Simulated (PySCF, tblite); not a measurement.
# C4H8AlFS: geometry, infrared bands and NMR shifts

What infrared bands and NMR shifts should C4H8AlFS (`C=C[CH2][Al]([F])[S]C`) show?

Programs: tblite 0.8.0 and PySCF 2.14.0, with density-fitted response routines of our own. Each step states its level of theory. These are calculated values for one molecule in the gas phase, unless marked as measured. Atoms are numbered from 0 throughout.

### Step 1. The molecule as given

15 atoms, charge 0, multiplicity 1; geometry from: force field or distance geometry start.

Bonds of the start (Å): C0–C1 1.33, C1–C2 1.45, C2–Al3 1.99, Al3–F4 1.80, Al3–S5 2.29, S5–C6 1.79, C0–H7 1.09, C0–H8 1.09, C1–H9 1.09, C2–H10 1.12, C2–H11 1.11, C6–H12 1.10, C6–H13 1.13, C6–H14 1.12.

### Step 2. Geometry optimisation with GFN2-xTB

Job settings and geometry (Å):

```
{"job": {"kind": "relax", "xc": "GFN2-xTB", "basis": "xTB"}, "charge": 0, "multiplicity": 1}
C      1.930300    -0.379700     1.175900
C      2.037700    -0.983300    -0.008300
C      1.264100    -0.673300    -1.193800
Al    -0.063700     0.797500    -0.968400
F     -0.808100     1.492400    -2.457600
S     -1.247000     1.093300     0.964500
C     -2.832900     0.288700     0.745400
H      1.202300     0.421500     1.287200
H      2.521500    -0.633900     2.049800
H      2.778200    -1.779300    -0.056900
H      1.984200    -0.335500    -1.981900
H      0.758500    -1.574200    -1.612000
H     -3.556600     0.849300     0.126800
H     -2.616000    -0.672400     0.196900
H     -3.356900     0.085500     1.710700
```

Command:

```
$ OMP_NUM_THREADS=1 python probes_run.py task.json out
```

This one command runs all jobs of the session in turn.

Output:

```text
step      E/eV     max force
  0    -591.27108    2.432
  1    -591.51739    1.572
  2    -591.61193    1.138
  3    -591.64941    0.720
  4    -591.67774    0.533
  5    -591.70626    0.376
  6    -591.71949    0.305
  7    -591.72795    0.175
  8    -591.73202    0.167
  9    -591.73547    0.132
 10    -591.73806    0.124
 11    -591.74027    0.135
 12    -591.74246    0.126
 13    -591.74493    0.144
 14    -591.74772    0.152
 15    -591.75103    0.213
 16    -591.75462    0.199
 17    -591.75780    0.118
 18    -591.76051    0.136
 19    -591.76330    0.166
 20    -591.76654    0.172
 21    -591.77005    0.146
 22    -591.77341    0.147
 23    -591.77650    0.131
 24    -591.77956    0.179
 25    -591.78276    0.167
 26    -591.78562    0.142
 27    -591.78784    0.112
 28    -591.79000    0.147
 29    -591.79303    0.177
 30    -591.79708    0.178
 31    -591.80121    0.153
 32    -591.80424    0.115
 33    -591.80613    0.118
 34    -591.80825    0.119
 35    -591.81156    0.135
 36    -591.81610    0.186
 37    -591.82134    0.213
 38    -591.82637    0.262
 39    -591.83142    0.640
 40    -591.84071    0.337
 41    -591.85206    0.223
 42    -591.86126    0.353
 43    -591.87237    0.297
 44    -591.88489    0.303
 45    -591.89317    0.189
 46    -591.89904    0.237
 47    -591.90622    0.179
 48    -591.91055    0.137
 49    -591.91386    0.170
 50    -591.91697    0.171
 51    -591.91973    0.125
 52    -591.92154    0.118
 53    -591.92281    0.108
 54    -591.92427    0.164
 55    -591.92651    0.207
 56    -591.92921    0.160
 57    -591.93161    0.137
 58    -591.93350    0.134
 59    -591.93523    0.118
 60    -591.93735    0.116
 61    -591.93975    0.109
 62    -591.94240    0.131
 63    -591.94508    0.124
 64    -591.94831    0.132
 65    -591.95213    0.170
 66    -591.95590    0.180
 67    -591.95839    0.138
 68    -591.96035    0.113
 69    -591.96186    0.088
 70    -591.96442    0.120
 71    -591.96653    0.149
 72    -591.96923    0.149
 73    -591.97196    0.123
 74    -591.97420    0.114
 75    -591.97530    0.093
 76    -591.97595    0.077
 77    -591.97654    0.066
 78    -591.97730    0.075
 79    -591.97777    0.075
 80    -591.97810    0.039
 81    -591.97827    0.031
 82    -591.97845    0.034
 83    -591.97868    0.043
 84    -591.97892    0.038
 85    -591.97915    0.037
 86    -591.97940    0.040
 87    -591.97974    0.066
 88    -591.98022    0.079
 89    -591.98080    0.065
 90    -591.98132    0.039
 91    -591.98168    0.035
 92    -591.98191    0.046
 93    -591.98208    0.046
 94    -591.98225    0.033
 95    -591.98250    0.036
 96    -591.98269    0.049
 97    -591.98297    0.061
 98    -591.98323    0.049
 99    -591.98346    0.032
100    -591.98364    0.031
101    -591.98378    0.025
102    -591.98391    0.026
103    -591.98404    0.026
104    -591.98418    0.026
105    -591.98429    0.025
106    -591.98436    0.019
107    -591.98440    0.016
108    -591.98446    0.026
109    -591.98454    0.029
110    -591.98464    0.025
111    -591.98476    0.029
112    -591.98487    0.025
113    -591.98500    0.040
114    -591.98513    0.037
115    -591.98524    0.028
116    -591.98531    0.023
117    -591.98535    0.018
118    -591.98541    0.020
119    -591.98550    0.021
120    -591.98563    0.020
121    -591.98578    0.018
122    -591.98588    0.023
123    -591.98595    0.021
124    -591.98602    0.022
125    -591.98611    0.025
126    -591.98625    0.036
127    -591.98647    0.049
128    -591.98681    0.092
129    -591.98708    0.077
130    -591.98775    0.062
131    -591.98828    0.040
132    -591.98856    0.041
133    -591.98856    0.031
134    -591.98867    0.013
135    -591.98870    0.014
136    -591.98874    0.010
```

The steps of the relaxation: (not every step is listed)

```
step  energy from step 0 (eV)  largest force (eV/Å)
   0                   0.0000                2.4325
   1                  -0.2463                1.5716
   2                  -0.3409                1.1384
   3                  -0.3783                0.7201
   4                  -0.4067                0.5335
   5                  -0.4352                0.3757
   6                  -0.4484                0.3054
   7                  -0.4569                0.1754
   8                  -0.4609                0.1667
  20                  -0.4955                0.1715
  32                  -0.5332                0.1154
  44                  -0.6138                0.3031
  56                  -0.6581                0.1595
  68                  -0.6893                0.1130
  80                  -0.7070                0.0392
  92                  -0.7108                0.0458
 104                  -0.7131                0.0261
 116                  -0.7142                0.0234
 128                  -0.7157                0.0919
 131                  -0.7172                0.0395
 132                  -0.7175                0.0408
 133                  -0.7175                0.0313
 134                  -0.7176                0.0132
 135                  -0.7176                0.0139
 136                  -0.7177                0.0104
```

Close pairs (by a distance rule), those that changed most:

```
  bond  before (Å)  after (Å)  change (Å)
Al3–F4       1.804      1.658      -0.146
Al3–S5       2.286      2.210      -0.076
 S5–C6       1.792      1.839      +0.047
 C1–C2       1.449      1.492      +0.043
C6–H13       1.128      1.085      -0.042
C6–H14       1.117      1.085      -0.032
C2–H10       1.120      1.098      -0.022
C2–H11       1.115      1.094      -0.021
```

The end geometry stands in the next job.

### Step 3. Infrared spectrum with GFN2-xTB

Job settings and geometry (Å):

```
{"job": {"kind": "ir", "xc": "GFN2-xTB", "basis": "xTB"}, "charge": 0, "multiplicity": 1}
C      2.166235    -0.279310     1.113897
C      2.150812    -1.003533     0.007653
C      1.481578    -0.556476    -1.248966
Al    -0.359128     0.120641    -0.849094
F     -1.226694     0.908778    -2.021502
S     -1.404741    -0.221979     1.067382
C     -3.084856     0.406430     0.663955
H      1.657168     0.676722     1.150068
H      2.680381    -0.588485     2.006532
H      2.642015    -1.968009    -0.015831
H      2.034466     0.279988    -1.695944
H      1.487107    -1.352273    -1.999561
H     -3.088641     0.922627    -0.293254
H     -3.765573    -0.438383     0.637435
H     -3.374543     1.089941     1.455318
```

Output:

```text
mode    cm-1     km/mol
  1     -26.0      1.29
  2      42.2      2.46
  3      51.4      1.75
  4      82.3      1.35
  5      91.6      2.99
  6     139.8      7.39
  7     163.1     17.66
  8     175.6     20.20
  9     204.7      9.90
 10     399.0      7.13
 11     429.9      9.83
 12     558.5     57.74
 13     583.1     50.10
 14     668.8     74.15
 15     699.1      6.26
 16     769.8    137.86
 17     868.1     13.60
 18     940.4      0.79
 19     946.0      6.30
 20     946.7      1.76
 21     981.7     14.59
 22    1020.8      3.77
 23    1073.9     16.19
 24    1159.0     20.17
 25    1278.6      1.22
 26    1318.0      2.07
 27    1390.2      3.27
 28    1429.9      1.60
 29    1435.6      7.74
 30    1453.9      4.43
 31    1690.0     17.38
 32    2876.4     19.12
 33    2936.1     20.49
 34    3008.8      0.32
 35    3019.5     43.72
 36    3042.5      4.69
 37    3046.7     57.72
 38    3048.1      4.32
 39    3130.7     29.50
```

Which atoms move in the most intense modes:

```
cm⁻¹  km/mol                                  atoms
 558    57.7  H10 18 %, Al3 17 %, H11 16 %, C2 15 %
 583    50.1   C2 21 %, Al3 17 %, C1 13 %, H11 13 %
 669    74.2   C2 26 %, Al3 21 %, C1 11 %, H10 10 %
 770   137.9                      F4 50 %, Al3 47 %
2936    20.5                               H11 90 %
3020    43.7                                H7 90 %
3047    57.7                                H9 89 %
3131    29.5                                H8 90 %
```

### Step 4. Shielding tensors: PBE0/pcSseg-1

Settings changed since step 3:

```diff
@@ -1,2 +1,2 @@
-{"job": {"kind": "ir", "xc": "GFN2-xTB", "basis": "xTB"}, "charge": 0, "multiplicity": 1}
+{"job": {"kind": "nmr", "xc": "PBE0", "basis": "pcSseg-1"}, "charge": 0, "multiplicity": 1}
 C      2.166235    -0.279310     1.113897
```

Level: GIAO PBE0/pcSseg-1 NMR shielding, non-relativistic, gas phase.

Output:

```text
coarse grid: 13640 points
cycle   1  E = -897.0530088307  dE =  4.466e-01  |g| = 7.016e-01  |ddm| = 3.466e+00
cycle   2  E = -896.9662202375  dE =  8.679e-02  |g| = 1.055e+00  |ddm| = 1.233e+00
cycle   3  E = -897.1506635584  dE = -1.844e-01  |g| = 1.096e-01  |ddm| = 7.112e-01
cycle   4  E = -897.1532323763  dE = -2.569e-03  |g| = 3.149e-02  |ddm| = 1.222e-01
cycle   5  E = -897.1534445571  dE = -2.122e-04  |g| = 5.116e-03  |ddm| = 2.725e-02
cycle   6  E = -897.1534495393  dE = -4.982e-06  |g| = 2.620e-03  |ddm| = 6.677e-03
final grid: 123048 points
cycle   7  E = -897.2033400222  dE = -2.584e-05  |g| = 1.006e-02  |ddm| = 2.361e-02
cycle   8  E = -897.2033110610  dE =  2.896e-05  |g| = 1.446e-02  |ddm| = 2.096e-02
cycle   9  E = -897.2033661090  dE = -5.505e-05  |g| = 1.819e-03  |ddm| = 1.286e-02
cycle  10  E = -897.2033669461  dE = -8.371e-07  |g| = 2.039e-04  |ddm| = 1.493e-03
cycle  11  E = -897.2033669554  dE = -9.274e-09  |g| = 7.759e-05  |ddm| = 2.430e-04
cycle  12  E = -897.2033669569  dE = -1.474e-09  |g| = 1.988e-05  |ddm| = 8.895e-05
cycle  13  E = -897.2033669570  dE = -8.822e-11  |g| = 3.667e-06  |ddm| = 1.805e-05
converged SCF energy = -897.2033669570

GIAO shielding tensors (ppm)
atom      isotropic    diamagn.    paramagn.     s11        s22        s33       span
  0 C       60.774     257.729    -196.955    -54.449     83.824    152.946    207.395
  1 C       45.477     257.666    -212.189    -76.315     47.984    164.763    241.078
  2 C      168.844     254.573     -85.729    146.397    162.601    197.533     51.137
  3 Al     387.475     796.762    -409.287    304.578    371.217    486.629    182.052
  4 F      317.146     471.034    -153.888    210.305    361.067    380.067    169.762
  5 S      657.107    1060.901    -403.794    527.378    658.730    785.214    257.836
  6 C      175.478     249.572     -74.094    162.652    171.211    192.571     29.918
  7 H       26.419      33.761      -7.342     21.472     28.061     29.724      8.252
  8 H       26.331      29.787      -3.456     23.090     26.036     29.867      6.777
  9 H       25.378      30.223      -4.844     23.269     25.705     27.161      3.893
 10 H       29.590      30.765      -1.175     25.754     27.324     35.692      9.937
 11 H       30.115      31.151      -1.036     25.810     28.499     36.034     10.223
 12 H       29.046      29.583      -0.537     21.891     29.884     35.364     13.473
 13 H       29.558      28.611       0.947     23.320     27.060     38.294     14.974
 14 H       29.564      28.826       0.738     23.296     27.100     38.297     15.000
```

Wall time 96 s (1 thread of Intel Xeon at 2.50GHz, shared host); peak memory 0.94 GiB.

Shifts follow as δ = σ(reference) − σ, with reference shieldings (ppm) from runs at the same level and on the same kind of geometry: 1H TMS 31.72, 13C TMS 186.9, 19F CFCl3 170.9, 33S CS2 504, 27Al AlH4- 490.0. The references are single molecules in the gas phase, so shifts against H2O, NH3, PH3, H3PO4 or CFCl3 are not on the usual liquid scales and can be off by tens of ppm. Shifts against hydride references such as AlH4− lie on their own scale. Atoms listed in one row are averaged.

```
        atoms                                  environment  σ (ppm)  δ (ppm)
           C1                                    alkene CH     45.5    141.4
           C0                         terminal =CH2 carbon     60.8    126.2
           C2                 allylic sp3 CH2 bonded to Al    168.8     18.1
           C6                    methyl carbon bonded to S    175.5     11.4
           H9                     hydrogen on an alkene CH    25.38     6.34
           H8           hydrogen on a terminal =CH2 carbon    26.33     5.39
           H7           hydrogen on a terminal =CH2 carbon    26.42     5.30
H12, H13, H14      hydrogen on a methyl carbon bonded to S    29.39     2.33
     H10, H11  hydrogen on an allylic sp3 CH2 bonded to Al    29.85     1.86
          Al3                  aluminium bonded to C, F, S    387.5    102.5
           F4                        fluorine bonded to Al    317.1   -146.2
           S5                       sulfur bonded to C, Al      657     -153
```

Charges from the same density, by scheme (e):

```
atoms  Mulliken    IAO  Hirshfeld  ESP fit
   C0     -0.19  -0.33      -0.11    -0.55
   C1     -0.21  -0.12      -0.04     0.11
   C2     -0.58  -0.62      -0.20    -0.76
  Al3      1.11   1.09       0.57     0.99
   F4     -0.51  -0.56      -0.30    -0.44
   S5     -0.37  -0.23      -0.15    -0.44
   C6     -0.40  -0.49      -0.12    -0.08
```

Mayer bond orders: C0–C1 1.96, C1–C2 1.01, C2–Al3 0.85, Al3–F4 0.85, Al3–S5 1.01, S5–C6 0.99.

The fields below are evaluated on a grid from the run's orbitals.

Frontier orbitals at PBE0/pcSseg-1, with the share of their density that lies nearest to each atom:

```
orbital  energy (eV)                     lies on
   HOMO        -7.08   S5 46 %; C0 14 %; C1 10 %
   LUMO        -0.67  Al3 41 %; F4 13 %; H7 12 %
```

ELF in a plane through or near 6 of the atoms.

Values, 10 rows by 14 columns:
```
0.00 0.00 0.00 0.00 0.00 0.00 0.00 0.00 0.00 0.00 0.00 0.00 0.00 0.00
0.00 0.00 0.00 0.00 0.03 0.00 0.00 0.00 0.00 0.00 0.00 0.00 0.00 0.00
0.00 0.00 0.00 0.76 1.00 0.51 0.02 0.06 0.50 0.27 0.00 0.01 0.00 0.00
0.00 0.00 0.01 0.32 0.93 0.57 0.21 0.44 0.93 0.76 0.33 0.97 0.28 0.00
0.00 0.00 0.05 0.38 0.90 0.70 0.06 0.61 0.56 0.70 0.56 0.93 0.21 0.00
0.00 0.00 0.02 0.25 0.60 0.69 0.66 0.23 0.57 0.13 0.98 0.68 0.03 0.00
0.00 0.00 0.00 0.03 0.53 0.23 0.92 0.62 0.31 0.11 0.90 0.76 0.01 0.00
0.00 0.00 0.00 0.02 0.13 0.22 0.15 0.38 0.82 0.58 0.00 0.00 0.00 0.00
0.00 0.00 0.00 0.00 0.00 0.01 0.00 0.06 0.27 0.10 0.00 0.00 0.00 0.00
0.00 0.00 0.00 0.00 0.00 0.00 0.00 0.00 0.00 0.00 0.00 0.00 0.00 0.00
```
The map spans 12.6 Å across and 9.7 Å up, centred on the molecule. Atoms in the plane (x, y in Å): C0 (-2.0, 1.3), C2 (-1.6, -1.1), Al3 (0.3, -0.9), H8 (-2.5, 2.3), H12 (3.2, -0.6), H14 (3.7, 1.1).

On the surface of density 0.002 e/bohr³ the electrostatic potential runs from -1.24 V near F4 to 2.73 V near Al3.

### Step 5. Outcome

| quantity | value |
| --- | --- |
| strongest single infrared mode (GFN2-xTB) | 770 cm⁻¹, 138 km/mol |
| zero-point energy (GFN2-xTB) | 67.3 kcal/mol |
| 13C shifts against TMS (PBE0/pcSseg-1) | 141.4, 126.2, 18.1, 11.4 ppm |
| 1H shifts against TMS (PBE0/pcSseg-1, means over atoms taken as alike) | 6.34, 5.39, 5.30, 2.33, 1.86 ppm |
| 27Al shifts against AlH4- (PBE0/pcSseg-1) | 102.5 ppm |
| 19F shifts against CFCl3 (PBE0/pcSseg-1) | -146.2 ppm |
| 33S shifts against CS2 (PBE0/pcSseg-1) | -153 ppm |
| surface potential, least and greatest | -1.24 V and 2.73 V |

In words: The optimisation took 136 steps and gained 0.718 eV; among the close pairs (by a distance rule), Al3–F4 changed most, from 1.804 to 1.658 Å. The lowest mode is imaginary (26i cm⁻¹), so the xTB geometry is not a minimum. The strongest single mode, at 770 cm⁻¹, moves mainly F4 and Al3. Unscaled tight-binding wavenumbers are off by several per cent, some by more. Its intensities can rank the bands wrongly. The most deshielded carbon is C1 (alkene CH), at 141.4 ppm: the olefinic region. The most deshielded hydrogen is H9 (hydrogen on an alkene CH), at 6.34 ppm: a vinylic proton, deshielded by the sp2 carbon and the C=C anisotropy. At PBE0/pcSseg-1: Shielding is most anisotropic at S5 (span 258 ppm, paramagnetic term -404 ppm). At PBE0/pcSseg-1, counted by nearest atom on the grid, the HOMO lies on S5 46 %; C0 14 %, the LUMO on Al3 41 %; F4 13 %.
